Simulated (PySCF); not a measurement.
**Ways to converge the SCF of F**

Aim: find out which solver settings change the answer for F.

The runs use PySCF 2.14.0; method and basis as typed in the scripts.

1 further run of the same task is left out (it didn't finish).

## 1. The atom

F: 1 atom, charge 0, spin multiplicity 2.

## 2. The base run

The input, input.py:

```python
from pyscf import gto, scf, cc

mol = gto.M(
    atom='F 0 0 0',
    basis='def2-svpd',
    charge=0,
    spin=1,
    symmetry=True,
    verbose=4,
)
mf = scf.UHF(mol)
mf.kernel()
mycc = cc.CCSD(mf, frozen=1)
mycc.kernel()
e = mycc.eaccsd(nroots=8)[0]
print('roots (eV) =', (e*27.211386).round(3))
mf.dip_moment()
print('orbital energies (hartree):', [e[max(0, n-3):n+3].round(4) for e, n in zip(mf.mo_energy, mol.nelec)])
```

Command:

```
> OMP_NUM_THREADS=1 python input.py
```

Its log is not repeated here.

Base result: E(SCF) = -99.286476 Eh, 8 cycles, E(CCSD) − E(SCF) = -0.16112 Eh, ⟨S²⟩ = 0.752, attachment roots -3.211, 5.500, 5.707, 5.769, 6.186 eV.

Positive EA roots mean that the added electron is unbound.

## 3. Point-group symmetry off

Edit 1 changes point-group symmetry: on → off.

input.py: that of step 2 with these lines changed.

```diff
@@ -7,3 +7,2 @@
     spin=1,
-    symmetry=True,
     verbose=4,
```

Command:

```
> OMP_NUM_THREADS=1 python input.py
```

Output:

```text
PySCF version 2.14.0

[INPUT] verbose = 4
[INPUT] num. atoms = 1
[INPUT] num. electrons = 9
[INPUT] charge = 0
[INPUT] spin (= nelec alpha-beta = 2S) = 1
[INPUT] symmetry False subgroup None
[INPUT] Mole.unit = angstrom
[INPUT] Symbol           X                Y                Z      unit          X                Y                Z       unit  Magmom
[INPUT]  1 F      0.000000000000   0.000000000000   0.000000000000 AA    0.000000000000   0.000000000000   0.000000000000 Bohr   0.0

nuclear repulsion = 0
number of shells = 9
number of NR pGTOs = 33
number of NR cGTOs = 23
basis = def2-svpd
ecp = {}

******** <class 'pyscf.scf.uhf.UHF'> ********
method = UHF
initial guess = minao
damping factor = 0
level_shift factor = 0
DIIS = <class 'pyscf.scf.diis.CDIIS'>
diis_start_cycle = 1
diis_space = 8
diis_damp = 0
SCF conv_tol = 1e-09
SCF conv_tol_grad = None
SCF max_cycles = 50
direct_scf = True
direct_scf_tol = 1e-13
number electrons alpha = 5  beta = 4
Set gradient conv threshold to 3.16228e-05
init E= -98.9288063306652
[... the frontier-level lines of each cycle are left out ...]

cycle= 1 E= -99.2777248483671  delta_E= -0.349  |g|= 0.167  |ddm|= 0.614
cycle= 2 E= -99.288066528893  delta_E= -0.0103  |g|= 0.0632  |ddm|= 0.104
cycle= 3 E= -99.28937650075  delta_E= -0.00131  |g|= 0.0172  |ddm|= 0.0423
cycle= 4 E= -99.2895744798657  delta_E= -0.000198  |g|= 0.00491  |ddm|= 0.0147
cycle= 5 E= -99.2895992116327  delta_E= -2.47e-05  |g|= 0.000893  |ddm|= 0.00697
cycle= 6 E= -99.2896000850332  delta_E= -8.73e-07  |g|= 0.000206  |ddm|= 0.00129
cycle= 7 E= -99.2896001299756  delta_E= -4.49e-08  |g|= 1.87e-05  |ddm|= 0.000305
cycle= 8 E= -99.2896001301629  delta_E= -1.87e-10  |g|= 1.17e-06  |ddm|= 1.98e-05
Extra cycle  E= -99.2896001301638  delta_E= -9.81e-13  |g|= 4.21e-07  |ddm|= 1.07e-06
converged SCF energy = -99.2896001301638  <S^2> = 0.75362757  2S+1 = 2.0036243

******** <class 'pyscf.cc.uccsd.UCCSD'> ********
CC2 = 0
CCSD nocc = (np.int64(4), np.int64(3)), nmo = (22, 22)
frozen orbitals 1
max_cycle = 50
direct = 0
conv_tol = 1e-07
conv_tol_normt = 1e-06
diis_space = 6
diis_start_cycle = 0
diis_start_energy_diff = 1e+09
Init t2, MP2 energy = -0.146129143052432
Init E_corr(UCCSD) = -0.146129143052516
cycle = 1  E_corr(UCCSD) = -0.154601260612072  dE = -0.00847211756  norm(t1,t2) = 0.0357617
cycle = 2  E_corr(UCCSD) = -0.15710212797492  dE = -0.00250086736  norm(t1,t2) = 0.00950189
cycle = 3  E_corr(UCCSD) = -0.157685384902843  dE = -0.000583256928  norm(t1,t2) = 0.00520785
cycle = 4  E_corr(UCCSD) = -0.158064688603049  dE = -0.0003793037  norm(t1,t2) = 0.00215734
cycle = 5  E_corr(UCCSD) = -0.158021122733043  dE = 4.356587e-05  norm(t1,t2) = 0.000836721
cycle = 6  E_corr(UCCSD) = -0.158037491980838  dE = -1.63692478e-05  norm(t1,t2) = 0.000178484
cycle = 7  E_corr(UCCSD) = -0.158040734070607  dE = -3.24208977e-06  norm(t1,t2) = 4.56335e-05
cycle = 8  E_corr(UCCSD) = -0.158040543872695  dE = 1.90197912e-07  norm(t1,t2) = 1.14539e-05
cycle = 9  E_corr(UCCSD) = -0.158040124990966  dE = 4.1888173e-07  norm(t1,t2) = 4.65637e-06
cycle = 10  E_corr(UCCSD) = -0.158040106785184  dE = 1.82057814e-08  norm(t1,t2) = 9.91276e-07
UCCSD converged
E(UCCSD) = -99.44764023694903  E_corr = -0.1580401067851843

******** <class 'pyscf.cc.eom_uccsd.EOMEA'> ********
max_space = 20
max_cycle = 50
conv_tol = 1e-07
partition = None
EOM-CCSD root 0 E = -0.1174578285682784  qpwt = 0.880848  conv = True
EOM-CCSD root 1 E = 0.2021147216964118  qpwt = 0.987195  conv = True
EOM-CCSD root 2 E = 0.2098067736790251  qpwt = 0.973471  conv = True
EOM-CCSD root 3 E = 0.2120711897182487  qpwt = 0.970566  conv = True
EOM-CCSD root 4 E = 0.2273470622131184  qpwt = 0.988008  conv = True
EOM-CCSD root 5 E = 0.2273472059402471  qpwt = 0.988008  conv = True
EOM-CCSD root 6 E = 0.2305780842941938  qpwt = 0.988276  conv = True
EOM-CCSD root 7 E = 0.2305781007130696  qpwt = 0.988276  conv = True
roots (eV) = [-3.196  5.5    5.709  5.771  6.186  6.186  6.274  6.274]
Dipole moment(X, Y, Z, Debye): -0.00000,  0.00000,  0.00000
orbital energies (hartree): [array([-0.8499, -0.7387, -0.7387,  0.2168,  0.2199,  0.2332]), array([-1.4549, -0.6852, -0.6852,  0.0293,  0.2252,  0.2362])]
```

Run time: 1.9 s. Hardware: 1 thread of Intel Xeon Platinum 8488C, shared host.

This run: E(SCF) = -99.289600 Eh (-0.0850 eV from the base), 8 cycles, E(CCSD) − E(SCF) = -0.15804 Eh, ⟨S²⟩ = 0.754, attachment roots -3.196, 5.500, 5.709, 5.771, 6.186 eV.

## 4. Convergence threshold 0.001 hartree

Edit 2 changes convergence threshold: default → 0.001 hartree.

input.py: that of step 2 with these lines changed.

```diff
@@ -11,2 +11,3 @@
 mf = scf.UHF(mol)
+mf.conv_tol = 0.001
 mf.kernel()
```

Command:

```
> OMP_NUM_THREADS=1 python input.py
```

Output:

```text
[lines on the frontier levels of each cycle are left out]
[... 7 set-up lines left out, the same as in an earlier log ...]
[INPUT] symmetry True subgroup None
[... 5 set-up lines left out, the same as in an earlier log ...]
point group symmetry = SO3
symmetry origin: [0. 0. 0.]
symmetry axis x: [1. 0. 0.]
symmetry axis y: [0. 1. 0.]
symmetry axis z: [0. 0. 1.]
num. orbitals of irrep s+0 = 4
num. orbitals of irrep p-1 = 3
num. orbitals of irrep p+0 = 3
num. orbitals of irrep p+1 = 3
num. orbitals of irrep d-2 = 2
num. orbitals of irrep d-1 = 2
num. orbitals of irrep d+0 = 2
num. orbitals of irrep d+1 = 2
num. orbitals of irrep d+2 = 2
[... 6 set-up lines left out, the same as in an earlier log ...]
******** <class 'pyscf.scf.uhf_symm.SymAdaptedUHF'> ********
method = SymAdaptedUHF
[... 7 set-up lines left out, the same as in an earlier log ...]
SCF conv_tol = 0.001
[... 5 set-up lines left out, the same as in an earlier log ...]
Freeze 0 electrons in irreps []
    9 free electrons in irreps s+0 p-1 p+0 p+1 d-2 d-1 d+0 d+1 d+2
Set gradient conv threshold to 0.0316228
init E= -98.9288063306652

cycle= 1 E= -99.2777248483671  delta_E= -0.349  |g|= 0.128  |ddm|= 0.614
cycle= 2 E= -99.2850805046855  delta_E= -0.00736  |g|= 0.0589  |ddm|= 0.101
cycle= 3 E= -99.2862451476448  delta_E= -0.00116  |g|= 0.0151  |ddm|= 0.0366
cycle= 4 E= -99.2864583103933  delta_E= -0.000213  |g|= 0.00409  |ddm|= 0.0194
Extra cycle  E= -99.2864705465778  delta_E= -1.22e-05  |g|= 0.00211  |ddm|= 0.00335
converged SCF energy = -99.2864705465778  <S^2> = 0.75164633  2S+1 = 2.0016456

******** <class 'pyscf.cc.uccsd.UCCSD'> ********
CC2 = 0
CCSD nocc = (np.int64(4), np.int64(3)), nmo = (22, 22)
frozen orbitals 1
max_cycle = 50
direct = 0
conv_tol = 1e-07
conv_tol_normt = 1e-06
diis_space = 6
diis_start_cycle = 0
diis_start_energy_diff = 1e+09
Init t2, MP2 energy = -0.147144693986055
Init E_corr(UCCSD) = -0.149636575849202
cycle = 1  E_corr(UCCSD) = -0.157873202992448  dE = -0.00823662714  norm(t1,t2) = 0.0352282
cycle = 2  E_corr(UCCSD) = -0.160257100247776  dE = -0.00238389726  norm(t1,t2) = 0.00931078
cycle = 3  E_corr(UCCSD) = -0.160779631949661  dE = -0.000522531702  norm(t1,t2) = 0.00517391
cycle = 4  E_corr(UCCSD) = -0.161153018569403  dE = -0.00037338662  norm(t1,t2) = 0.00219723
cycle = 5  E_corr(UCCSD) = -0.16111218415164  dE = 4.08344178e-05  norm(t1,t2) = 0.000837965
cycle = 6  E_corr(UCCSD) = -0.161127798951634  dE = -1.56148e-05  norm(t1,t2) = 0.000174084
cycle = 7  E_corr(UCCSD) = -0.161131163887771  dE = -3.36493614e-06  norm(t1,t2) = 4.44299e-05
cycle = 8  E_corr(UCCSD) = -0.161130971803558  dE = 1.92084213e-07  norm(t1,t2) = 1.12144e-05
cycle = 9  E_corr(UCCSD) = -0.161130563650368  dE = 4.0815319e-07  norm(t1,t2) = 4.55385e-06
cycle = 10  E_corr(UCCSD) = -0.161130546467758  dE = 1.71826104e-08  norm(t1,t2) = 9.55026e-07
UCCSD converged
E(UCCSD) = -99.44760109304558  E_corr = -0.1611305464677576

******** <class 'pyscf.cc.eom_uccsd.EOMEA'> ********
max_space = 20
max_cycle = 50
conv_tol = 1e-07
partition = None
EOM-CCSD root 0 E = -0.1180080407901349  qpwt = 0.879799  conv = True
EOM-CCSD root 1 E = 0.2021161268046746  qpwt = 0.987186  conv = True
EOM-CCSD root 2 E = 0.2097273186426735  qpwt = 0.971269  conv = True
EOM-CCSD root 3 E = 0.2119943796680279  qpwt = 0.967709  conv = True
EOM-CCSD root 4 E = 0.2273170573215352  qpwt = 0.987309  conv = True
EOM-CCSD root 5 E = 0.2273171075550385  qpwt = 0.987309  conv = True
EOM-CCSD root 6 E = 0.2305576858210842  qpwt = 0.987468  conv = True
EOM-CCSD root 7 E = 0.2305576874425445  qpwt = 0.987468  conv = True
roots (eV) = [-3.211  5.5    5.707  5.769  6.186  6.186  6.274  6.274]
Dipole moment(X, Y, Z, Debye):  0.00000,  0.00000,  0.00000
orbital energies (hartree): [array([-0.8431, -0.7414, -0.7414,  0.217 ,  0.2202,  0.233 ]), array([-1.454 , -0.6834, -0.6834,  0.0245,  0.2253,  0.2362])]
```

Wall time 2.3 s (1 thread of Intel Xeon Platinum 8488C, shared host).

The convergence threshold (0.001 hartree) was meant as a poor choice; here it moves the energy by under 1 mEh. This run: E(SCF) = -99.286471 Eh, 4 cycles, E(CCSD) − E(SCF) = -0.16113 Eh, ⟨S²⟩ = 0.752, attachment roots -3.211, 5.500, 5.707, 5.769, 6.186 eV.

## 5. DIIS space 4

Edit 3 changes DIIS space: default → 4.

input.py: that of step 2 with these lines changed.

```diff
@@ -11,2 +11,3 @@
 mf = scf.UHF(mol)
+mf.diis_space = 4
 mf.kernel()
```

Command:

```
> OMP_NUM_THREADS=1 python input.py
```

Output:

```text
[lines on the frontier levels of each cycle are left out]
[... 40 set-up lines left out, the same as in an earlier log ...]
diis_space = 4
[... 10 set-up lines left out, the same as in an earlier log ...]
init E= -98.9288063306652

cycle= 1 E= -99.2777248483671  delta_E= -0.349  |g|= 0.128  |ddm|= 0.614
cycle= 2 E= -99.2850805046855  delta_E= -0.00736  |g|= 0.0589  |ddm|= 0.101
cycle= 3 E= -99.2862451476448  delta_E= -0.00116  |g|= 0.0151  |ddm|= 0.0366
cycle= 4 E= -99.2864583103933  delta_E= -0.000213  |g|= 0.00409  |ddm|= 0.0194
cycle= 5 E= -99.2864750101388  delta_E= -1.67e-05  |g|= 0.00072  |ddm|= 0.00589
cycle= 6 E= -99.2864755589713  delta_E= -5.49e-07  |g|= 0.000166  |ddm|= 0.00102
cycle= 7 E= -99.2864755846712  delta_E= -2.57e-08  |g|= 3.33e-05  |ddm|= 0.000212
cycle= 8 E= -99.2864755852208  delta_E= -5.5e-10  |g|= 7.09e-06  |ddm|= 3.66e-05
Extra cycle  E= -99.2864755852426  delta_E= -2.18e-11  |g|= 3.03e-06  |ddm|= 5.53e-06
converged SCF energy = -99.2864755852426  <S^2> = 0.75192885  2S+1 = 2.0019279

******** <class 'pyscf.cc.uccsd.UCCSD'> ********
CC2 = 0
CCSD nocc = (np.int64(4), np.int64(3)), nmo = (22, 22)
frozen orbitals 1
max_cycle = 50
direct = 0
conv_tol = 1e-07
conv_tol_normt = 1e-06
diis_space = 6
diis_start_cycle = 0
diis_start_energy_diff = 1e+09
Init t2, MP2 energy = -0.147141591254116
Init E_corr(UCCSD) = -0.149628340634196
cycle = 1  E_corr(UCCSD) = -0.157858576466224  dE = -0.00823023583  norm(t1,t2) = 0.035233
cycle = 2  E_corr(UCCSD) = -0.160247117129075  dE = -0.00238854066  norm(t1,t2) = 0.0093355
cycle = 3  E_corr(UCCSD) = -0.160771009399785  dE = -0.000523892271  norm(t1,t2) = 0.00518693
cycle = 4  E_corr(UCCSD) = -0.161147085198822  dE = -0.000376075799  norm(t1,t2) = 0.00221141
cycle = 5  E_corr(UCCSD) = -0.161105971878054  dE = 4.11133208e-05  norm(t1,t2) = 0.000841536
cycle = 6  E_corr(UCCSD) = -0.16112156445221  dE = -1.55925742e-05  norm(t1,t2) = 0.000173599
cycle = 7  E_corr(UCCSD) = -0.161124907799941  dE = -3.34334773e-06  norm(t1,t2) = 4.44816e-05
cycle = 8  E_corr(UCCSD) = -0.161124709489055  dE = 1.98310886e-07  norm(t1,t2) = 1.13036e-05
cycle = 9  E_corr(UCCSD) = -0.161124296126074  dE = 4.13362981e-07  norm(t1,t2) = 4.60132e-06
cycle = 10  E_corr(UCCSD) = -0.161124278905601  dE = 1.72204729e-08  norm(t1,t2) = 9.60148e-07
UCCSD converged
E(UCCSD) = -99.44759986414816  E_corr = -0.161124278905601

******** <class 'pyscf.cc.eom_uccsd.EOMEA'> ********
max_space = 20
max_cycle = 50
conv_tol = 1e-07
partition = None
EOM-CCSD root 0 E = -0.1179969388816189  qpwt = 0.879844  conv = True
EOM-CCSD root 1 E = 0.2021188457239368  qpwt = 0.98719  conv = True
EOM-CCSD root 2 E = 0.2097236970839099  qpwt = 0.971325  conv = True
EOM-CCSD root 3 E = 0.2119925814760867  qpwt = 0.967712  conv = True
EOM-CCSD root 4 E = 0.2273144834248568  qpwt = 0.987309  conv = True
EOM-CCSD root 5 E = 0.2273145338188607  qpwt = 0.987309  conv = True
EOM-CCSD root 6 E = 0.2305594384316213  qpwt = 0.987467  conv = True
EOM-CCSD root 7 E = 0.2305594400407243  qpwt = 0.987467  conv = True
roots (eV) = [-3.211  5.5    5.707  5.769  6.186  6.186  6.274  6.274]
Dipole moment(X, Y, Z, Debye):  0.00000,  0.00000,  0.00000
orbital energies (hartree): [array([-0.8438, -0.7423, -0.7423,  0.217 ,  0.2202,  0.233 ]), array([-1.4531, -0.682 , -0.682 ,  0.0247,  0.2252,  0.2363])]
```

Wall time 2.2 s (1 thread of Intel Xeon Platinum 8488C, shared host).

Result: E(SCF) = -99.286476 Eh (no change), 8 cycles, E(CCSD) − E(SCF) = -0.16112 Eh, ⟨S²⟩ = 0.752, attachment roots -3.211, 5.500, 5.707, 5.769, 6.186 eV.

(Continued in part 2 of 2.)
